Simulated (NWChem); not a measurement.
Molecule: DMAc (C4H9NO); SMILES CC(=O)N(C)C

```xyz
15

C     -1.1192    -1.5029    -0.1073
N      0.0185    -0.5990    -0.0336
C      1.3217    -1.2370    -0.0175
C     -0.2081     0.7595     0.0138
C      1.0087     1.6767     0.0903
O     -1.3416     1.2287    -0.0040
H     -1.1290    -2.1825     0.7557
H     -2.0300    -0.9058    -0.1123
H     -1.0717    -2.1099    -1.0218
H      2.1226    -0.5013     0.0392
H      1.4712    -1.8374    -0.9264
H      1.4132    -1.9108     0.8464
H      0.6357     2.7009     0.1194
H      1.6075     1.4928     0.9896
H      1.6651     1.5640    -0.7801
```
Atoms are numbered in this order, from 1.

Results from NWChem. Pople sets run with spherical d functions. Geometry: optimised at B3LYP/6-31G* (spherical d). B3LYP is NWChem's, with the RPA form of VWN correlation. Vzz is the largest principal value of the second derivative of the potential at the nucleus (NWChem prints the opposite sign); η is the asymmetry. Non-relativistic.

For level B3LYP/6-31G*:

| Quantity | Result |
|---|---|
| Vzz O6 (a.u.) | -1.562 |

Question: What are these values for level PBE/def2-SVP?

Answer: The vzz O6 (a.u.) is -1.489.
